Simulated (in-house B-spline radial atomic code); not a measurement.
# Ce⁵⁰⁺: excited configurations in jj coupling

How much energy does it take to promote electrons of Ce⁵⁰⁺ to other shells? Each configuration is solved by itself and compared with the reference.

Program: in-house B-spline radial atomic code version 1. Level of theory: Dirac-Hartree-Fock, average of configuration, Fermi nucleus, basis-set limit. These are calculated values, not measurements, unless marked.

## 1. The system

```
element       : cerium (Z = 58)
charge        : +50
electrons     : 8
configuration : 1s2 2s2 2p-2 2p+2
Hamiltonian   : Dirac-Coulomb
nucleus       : Fermi, rms radius 4.877 fm
```

In configurations, a minus sign after the shell means j = l − 1/2 and a plus sign j = l + 1/2; the count of electrons follows.

Input settings:

```ini
Z = 58
electrons = 8.0
configuration = 1s2 2s2 2p-2 2p+2
hamiltonian = dirac
method = hf
spin_polarised = False
nucleus = fermi
rms_radius = 4.8771
mass_number = 140
atomic_mass = 139.905448433
speed_of_light = 137.035999084
```

From the earlier run of the reference: total energy -5823.201766 hartree. Levels, eight at most:

```csv
orbital,occupation,energy (eV),<r> (bohr)
1s1/2,2,-44823.5,0.02451
2s1/2,2,-10287.0,0.1015
2p1/2,2,-10024.5,0.08488
2p3/2,2,-9549.48,0.09054
```

## 2. Configuration 1s2 2s1 2p-2 2p+2 5s1

Changes to the settings of step 1:

```diff
@@ -2,3 +2,3 @@
 electrons = 8.0
-configuration = 1s2 2s2 2p-2 2p+2
+configuration = 1s2 2s1 2p-2 2p+2 5s1
 hamiltonian = dirac
```

Main fields of the result record, rounded:

```text
status: converged
iterations: 12
energy [hartree]: {"total": -5500.54055153, "kinetic": 6023.50098726, "nuclear": -11805.4229907, "coulomb": 344.857026194, "exact_exchange": -63.4755742872}
breit [hartree]: {"gaunt": 5.105737, "retardation": -0.3826877, "frequency_dependence": -0.04297625}
qed [hartree]: {"self_energy": 5.148026, "uehling": -0.7768328, "wichmann_kroll": 0.02080243}
recoil [hartree]: 0.01733299
total_with_corrections [hartree]: -5491.45114989
orbitals [hartree, bohr; first row names the columns]:
  - ["name", "occ", "eps", "<r>"]
  - ["1s1/2", 2.0, -1656.853, 0.02451]
  - ["2s1/2", 1.0, -383.7503, 0.1022]
  - ["2p1/2", 2.0, -375.12868, 0.084366]
  - ["2p3/2", 2.0, -357.42468, 0.089984]
  - ["5s1/2", 1.0, -56.596015, 0.68958]
sum_r [bohr^k]: {"-1": 203.5479, "1": 1.1895, "2": 0.5857476}
energy_minus_base [hartree]: 322.661214
energy_minus_base_with_corrections [hartree]: 322.060455
```

Wall time 0.3 s (1 thread, shared host).

energy_minus_base is the energy less that of the reference run.

## 3. Configuration 1s2 2s1 2p-1 2p+3 4s1

Changes to the settings of step 2:

```diff
@@ -2,3 +2,3 @@
 electrons = 8.0
-configuration = 1s2 2s1 2p-2 2p+2 5s1
+configuration = 1s2 2s1 2p-1 2p+3 4s1
 hamiltonian = dirac
```

Results of the run:

```text
status: converged
iterations: 12
energy [hartree]: {"total": -5515.42056727, "kinetic": 6001.96222185, "nuclear": -11802.3575058, "coulomb": 344.67273736, "exact_exchange": -59.6980206653}
breit [hartree]: {"gaunt": 4.846509, "retardation": -0.3856706, "frequency_dependence": -0.06273508}
qed [hartree]: {"self_energy": 5.194516, "uehling": -0.7774855, "wichmann_kroll": 0.02081311}
recoil [hartree]: 0.01758929
total_with_corrections [hartree]: -5506.56703085
orbitals [hartree, bohr; first row names the columns]:
  - ["name", "occ", "eps", "<r>"]
  - ["1s1/2", 2.0, -1656.7721, 0.024506]
  - ["2s1/2", 1.0, -380.35623, 0.10227]
  - ["2p1/2", 1.0, -374.97535, 0.084287]
  - ["2p3/2", 3.0, -356.60335, 0.089957]
  - ["4s1/2", 1.0, -91.759961, 0.4341]
sum_r [bohr^k]: {"-1": 203.4951, "1": 0.939544, "2": 0.2653629}
energy_minus_base [hartree]: 307.781199
energy_minus_base_with_corrections [hartree]: 306.944574
```

Wall time 0.31 s (1 thread, shared host).

## 4. 1s2 2s1 2p-2 2p+2 5g+1

Changes to the settings of step 3:

```diff
@@ -2,3 +2,3 @@
 electrons = 8.0
-configuration = 1s2 2s1 2p-1 2p+3 4s1
+configuration = 1s2 2s1 2p-2 2p+2 5g+1
 hamiltonian = dirac
```

Results of the run:

```text
status: converged
iterations: 7
energy [hartree]: {"total": -5497.31544739, "kinetic": 6016.90495292, "nuclear": -11796.4869129, "coulomb": 345.609261482, "exact_exchange": -63.3427489123}
breit [hartree]: {"gaunt": 5.086532, "retardation": -0.3801325, "frequency_dependence": -0.04314156}
qed [hartree]: {"self_energy": 5.129475, "uehling": -0.7742426, "wichmann_kroll": 0.02073426}
recoil [hartree]: 0.01732362
total_with_corrections [hartree]: -5488.25889857
orbitals [hartree, bohr; first row names the columns]:
  - ["name", "occ", "eps", "<r>"]
  - ["1s1/2", 2.0, -1656.8261, 0.024509]
  - ["2s1/2", 1.0, -384.81828, 0.10096]
  - ["2p1/2", 2.0, -374.97789, 0.084347]
  - ["2p3/2", 2.0, -357.26428, 0.089964]
  - ["5g9/2", 1.0, -52.094161, 0.5378]
sum_r [bohr^k]: {"-1": 203.3938, "1": 1.0364, "2": 0.366219}
energy_minus_base [hartree]: 325.886319
energy_minus_base_with_corrections [hartree]: 325.252706
```

It took 0.25 s on 1 thread, shared host.

## 5. Configuration 1s2 2s1 2p-1 2p+3 6p+1

Changes to the settings of step 4:

```diff
@@ -2,3 +2,3 @@
 electrons = 8.0
-configuration = 1s2 2s1 2p-2 2p+2 5g+1
+configuration = 1s2 2s1 2p-1 2p+3 6p+1
 hamiltonian = dirac
```

Results of the run:

```text
status: converged
iterations: 7
energy [hartree]: {"total": -5464.75529951, "kinetic": 5945.18530706, "nuclear": -11684.0165088, "coulomb": 333.574537182, "exact_exchange": -59.4986349931}
breit [hartree]: {"gaunt": 4.820741, "retardation": -0.3838866, "frequency_dependence": -0.0637145}
qed [hartree]: {"self_energy": 5.158684, "uehling": -0.7723015, "wichmann_kroll": 0.0206768}
recoil [hartree]: 0.01737054
total_with_corrections [hartree]: -5455.95772947
orbitals [hartree, bohr; first row names the columns]:
  - ["name", "occ", "eps", "<r>"]
  - ["1s1/2", 2.0, -1658.4727, 0.024505]
  - ["2s1/2", 1.0, -385.78772, 0.10093]
  - ["2p1/2", 1.0, -376.49988, 0.084262]
  - ["2p3/2", 3.0, -358.12301, 0.089924]
  - ["6p3/2", 1.0, -37.077328, 1.0114]
sum_r [bohr^k]: {"-1": 201.4547, "1": 1.515387, "2": 1.19954}
energy_minus_base [hartree]: 358.446466
energy_minus_base_with_corrections [hartree]: 357.553875
```

It took 0.22 s on 1 thread, shared host.

## 6. 1s2 2s1 2p-2 2p+2 3d-1

Changes to the settings of step 5:

```diff
@@ -2,3 +2,3 @@
 electrons = 8.0
-configuration = 1s2 2s1 2p-1 2p+3 6p+1
+configuration = 1s2 2s1 2p-2 2p+2 3d-1
 hamiltonian = dirac
```

Results of the run:

```text
status: converged
iterations: 7
energy [hartree]: {"total": -5593.51611048, "kinetic": 6116.32702456, "nuclear": -12016.9133571, "coulomb": 371.304691884, "exact_exchange": -64.2344697775}
breit [hartree]: {"gaunt": 5.166857, "retardation": -0.3962683, "frequency_dependence": -0.04305492}
qed [hartree]: {"self_energy": 5.127483, "uehling": -0.7740915, "wichmann_kroll": 0.02073021}
recoil [hartree]: 0.01727639
total_with_corrections [hartree]: -5584.39717826
orbitals [hartree, bohr; first row names the columns]:
  - ["name", "occ", "eps", "<r>"]
  - ["1s1/2", 2.0, -1653.0124, 0.02451]
  - ["2s1/2", 1.0, -381.43504, 0.1011]
  - ["2p1/2", 2.0, -371.60389, 0.084515]
  - ["2p3/2", 2.0, -353.7393, 0.090102]
  - ["3d3/2", 1.0, -148.29964, 0.19783]
sum_r [bohr^k]: {"-1": 207.1943, "1": 0.6971768, "2": 0.0957824}
energy_minus_base [hartree]: 229.685655
energy_minus_base_with_corrections [hartree]: 229.114426
```

Wall time 0.22 s (1 thread, shared host).

## 7. Run with 1s2 2s2 2p+4

Changes to the settings of step 6:

```diff
@@ -2,3 +2,3 @@
 electrons = 8.0
-configuration = 1s2 2s1 2p-2 2p+2 3d-1
+configuration = 1s2 2s2 2p+4
 hamiltonian = dirac
```

Results of the run:

```text
status: converged
iterations: 7
energy [hartree]: {"total": -5787.95699222, "kinetic": 6276.30337072, "nuclear": -12391.5090607, "coulomb": 409.911318175, "exact_exchange": -82.6626204357}
breit [hartree]: {"gaunt": 5.076029, "retardation": -0.4092081, "frequency_dependence": -0.07946891}
qed [hartree]: {"self_energy": 5.507383, "uehling": -0.8159563, "wichmann_kroll": 0.02182304}
recoil [hartree]: 0.01891113
total_with_corrections [hartree]: -5778.6374795
orbitals [hartree, bohr; first row names the columns]:
  - ["name", "occ", "eps", "<r>"]
  - ["1s1/2", 2.0, -1649.2947, 0.024502]
  - ["2s1/2", 2.0, -378.56001, 0.10141]
  - ["2p3/2", 4.0, -351.24971, 0.090436]
sum_r [bohr^k]: {"-1": 213.6532, "1": 0.6135707, "2": 0.06545397}
energy_minus_base [hartree]: 35.2447737
energy_minus_base_with_corrections [hartree]: 34.8741251
```

It took 0.1 s on 1 thread, shared host.

## 8. Configuration 1s2 2s2 2p-1 2p+3

Changes to the settings of step 7:

```diff
@@ -2,3 +2,3 @@
 electrons = 8.0
-configuration = 1s2 2s2 2p+4
+configuration = 1s2 2s2 2p-1 2p+3
 hamiltonian = dirac
```

Results of the run:

```text
status: converged
iterations: 7
energy [hartree]: {"total": -5805.91507334, "kinetic": 6333.51643187, "nuclear": -12469.7409868, "coulomb": 403.377527741, "exact_exchange": -73.0680461435}
breit [hartree]: {"gaunt": 5.201792, "retardation": -0.4087902, "frequency_dependence": -0.05977482}
qed [hartree]: {"self_energy": 5.479154, "uehling": -0.8178108, "wichmann_kroll": 0.02187835}
recoil [hartree]: 0.0187793
total_with_corrections [hartree]: -5796.4798455
orbitals [hartree, bohr; first row names the columns]:
  - ["name", "occ", "eps", "<r>"]
  - ["1s1/2", 2.0, -1648.2574, 0.024506]
  - ["2s1/2", 2.0, -378.29861, 0.10146]
  - ["2p1/2", 1.0, -369.22136, 0.084778]
  - ["2p3/2", 3.0, -351.09075, 0.090487]
sum_r [bohr^k]: {"-1": 215.002, "1": 0.6081606, "2": 0.06441909}
energy_minus_base [hartree]: 17.2866926
energy_minus_base_with_corrections [hartree]: 17.0317591
```

It took 0.16 s on 1 thread, shared host.

## 9. All configurations in order

| net move | configuration | energy above the reference (eV) | with Breit, QED, recoil (eV) | largest <r> (bohr) |
| --- | --- | --- | --- | --- |
| 2p1/2 → 2p3/2 | 1s2 2s2 2p-1 2p+3 | 470.39 | 463.46 | 0.101 |
| 2×2p1/2 → 2×2p3/2 | 1s2 2s2 2p+4 | 959.06 | 948.97 | 0.101 |
| 2s → 3d3/2 | 1s2 2s1 2p-2 2p+2 3d-1 | 6250.07 | 6234.52 | 0.198 |
| 2p1/2, 2s → 2p3/2, 4s | 1s2 2s1 2p-1 2p+3 4s1 | 8375.15 | 8352.39 | 0.434 |
| 2s → 5s | 1s2 2s1 2p-2 2p+2 5s1 | 8780.06 | 8763.71 | 0.690 |
| 2s → 5g9/2 | 1s2 2s1 2p-2 2p+2 5g+1 | 8867.82 | 8850.58 | 0.538 |
| 2p1/2, 2s → 2p3/2, 6p3/2 | 1s2 2s1 2p-1 2p+3 6p+1 | 9753.83 | 9729.54 | 1.01 |

What this shows: The energies run from 470.39 eV (2p1/2 → 2p3/2) to 9753.83 eV (2p1/2, 2s → 2p3/2, 6p3/2). Koopmans' estimate of the ionisation threshold is 9549.48 eV; 1 configuration exceeds it by over 2 % and could autoionise. Two partly filled shells share a symmetry and can mix in the average, which may lower the energy, for: 2p1/2, 2s → 2p3/2, 4s; 2s → 5s; 2p1/2, 2s → 2p3/2, 6p3/2. These are averages over configurations, without correlation, not spectroscopic levels.
